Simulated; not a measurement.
**Lu3AlN: from a guess to a relaxed structure**

Where does this trial cell of Lu3AlN go when cell and atoms are let free?

Program: an electronic-structure code. Level of theory: DFT PBE, scalar-relativistic, plane waves, PAW. These are calculated values, not measurements.

### Step 1. Starting point

The structure is trigonal, space group R-3m (No. 166). Conventional cell: a = 6.043 Å, b = 6.043 Å, c = 11.226 Å, α = 90.00°, β = 90.00°, γ = 120.00°. Lu (site symmetry 2/m) has 2 Al at 2.56 Å and 4 Lu at 3.02 Å and 2 N at 3.02 Å as nearest neighbours. Al (site symmetry -3m) has 6 Lu at 2.56 Å as nearest neighbours. N (site symmetry -3m) has 6 Lu at 3.02 Å as nearest neighbours.

Structure file:

```cif
data_structure
_symmetry_space_group_name_H-M 'P 1'
_symmetry_Int_Tables_number 1
_cell_length_a 5.1164
_cell_length_b 5.1164
_cell_length_c 5.1164
_cell_angle_alpha 72.398
_cell_angle_beta 72.398
_cell_angle_gamma 72.398
_cell_volume 118.36
loop_
_atom_site_label
_atom_site_type_symbol
_atom_site_fract_x
_atom_site_fract_y
_atom_site_fract_z
_atom_site_occupancy
Lu1 Lu 0.50000 0.50000 0.00000 1
Lu2 Lu 0.00000 0.50000 0.50000 1
Lu3 Lu 0.50000 0.00000 0.50000 1
Al1 Al 0.50000 0.50000 0.50000 1
N1 N 0.00000 0.00000 0.00000 1
```

A structure generator made this guess: random cell by space group and Wyckoff sites (R-3m, No. 166). The dimensions are guesses.

### Step 2. A first look at the guess

input.yaml reads:

```yaml
crystal:
  lattice:
    - [3.02170432, 1.7445818, 3.74207175]
    - [-3.02170432, 1.7445818, 3.74207175]
    - [0.0, -3.4891636, 3.74207175]
  atoms:
    - { symbol: Lu, position: [0.5, 0.5, 0.0] }
    - { symbol: Lu, position: [0.0, 0.5, 0.5] }
    - { symbol: Lu, position: [0.5, 0.0, 0.5] }
    - { symbol: Al, position: [0.5, 0.5, 0.5] }
    - { symbol: "N", position: [0.0, 0.0, 0.0] }
basis:
  ecutwfc: 420
kpoints:
  mp_grid: { grid: [6, 6, 6] }
hamiltonian:
  xc: pbe
scf:
  occupations: { method: gaussian, width: 0.1 }
  lower_state_search: "off"
output:
  forces: true
  stress: true
  eigenvalues: true
```

Started as:

```sh
> dft run input.yaml --threads 1 --pin off --max-ram 2560MiB --backend cpu --events-out ev --progress --plain --runs-dir out
```

Standard output (excerpt; [...] marks lines left out):

```text
Warning: RAYON_NUM_THREADS=1 ignored (pool sized by the plan → 1); use --threads N
[...]
Pseudopotentials: kind: paw
Pseudopotential: Lu, paw, valence charge 25, recommended cutoff 420 eV (normal), Lu.paw
Pseudopotential: Al, paw, valence charge 3, recommended cutoff 420 eV (normal), Al.paw
Pseudopotential: N, paw, valence charge 5, recommended cutoff 420 eV (normal), N.paw
Functional definition: PBE
[...]
Crystal: 5 atoms, lattice volume = 118.360 Å³
Basis set: ecut = 420 eV, 2335 PW (Γ), exchange–correlation on 72×72×72 points (8 copies of the dense FFT grid, shifted against one another)
Bands: 50, of which v1, the nominal top of the filled ones, is band 42 counted from 1 (41 counted from 0)
Symmetry: 12 space group operations
[...]
SCF converged after 9 iterations
Free energy (F): -45112.190372 eV
[...]
E sigma→0 (E₀):  -45112.180099 eV
Entropy (-TS):   -0.020547 eV (-4.109 meV/atom)
Fermi energy:    11.082792 eV
[...]
--- Forces (eV/Å), atoms counted from 1 ---
  atom   1  Lu     0.00000000     0.00000000     0.00000000
  atom   2  Lu    -0.00000000    -0.00000000    -0.00000000
  atom   3  Lu    -0.00000000    -0.00000000     0.00000000
  atom   4  Al     0.00000000     0.00000000     0.00000000
  atom   5  N      0.00000000     0.00000000     0.00000000
[...]
--- Stress (GPa, compression-positive) ---
        7.560915      -0.000000       0.000000
       -0.000000       7.560915       0.000000
        0.000000       0.000000      13.810487
  P = ⅓ Tr σ = 9.6441 GPa (96.441 kbar)
--- Band table (eV; the first three rows and the last of 32) ---
[...]
```

It took 16 s on 1 thread of Intel Xeon at 2.70GHz, shared host; peak memory 0.48 GiB.

Read-out: pressure 9.6 GPa, largest force 0.00 eV/Å, gap on this mesh none (metal). A cheap, loose relaxation comes first.

(Continued in part 2 of 3.)
